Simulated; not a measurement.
**As₂ (singlet): inputs that go wrong**

1 input is run for As₂ (singlet) as typed; the log has to tell whether the result can be used and what must change.

Program: an electronic-structure code, Gaussian basis. Level of theory: the settings change from run to run. These are calculated values, not measurements.

11 further runs of the same task are left out: 5 that didn't finish, 6 set aside as unsound or not needed.

## 1. What is computed

The geometry is a PBE0/def2-TZVP stationary point (not a proven minimum). No spin-orbit coupling is included. 

2 atoms, charge 0, spin multiplicity 1.

Atoms are counted from 1 here; the program's logs count them from 0.

Bond lengths: As1–As2 2.089 Å.

## 2. Attempt 1

in.yaml reads:

```yaml
crystal:
  periodic: [false, false, false]
  atoms:
    - {symbol: As, position_ang: [0.000000, 0.000000, 0.000000]}
    - {symbol: As, position_ang: [0.000000, 0.000000, 2.089000]}
basis:
  gaussian: {orbitals: 6-31G}
magnetization: {spin_polarized: true, initial_magnetization: 1}
correlation: {method: ccsd_t, electrons: outside_noble_gas, diis_vectors: 1}
scf: {omitted_lower_state_checks: [cluster_reference]}
```

Run with:

```bash
$ dft run in.yaml --threads 1 --pin off --events-out ev --progress --plain --max-ram 2393MiB
```

Log:

```text
Error: a molecule whose nuclei and cores have a total charge of 66 cannot have a net charge of 0 together with 1 unpaired electrons
```

Run time: 0.03 s. Hardware: 1 thread of Intel Xeon at 2.50GHz, shared host.

Diagnosis: The run was refused. The number of unpaired electrons doesn't fit the electron count. Cure: make charge and initial_magnetization agree.

## 3. How the runs ended

```
attempt                 level    ended                                                            cause    time
      1  CCSD(T) on UHF/6-31G  refused  the number of unpaired electrons doesn't fit the electron count  0.03 s
```

1 refused.
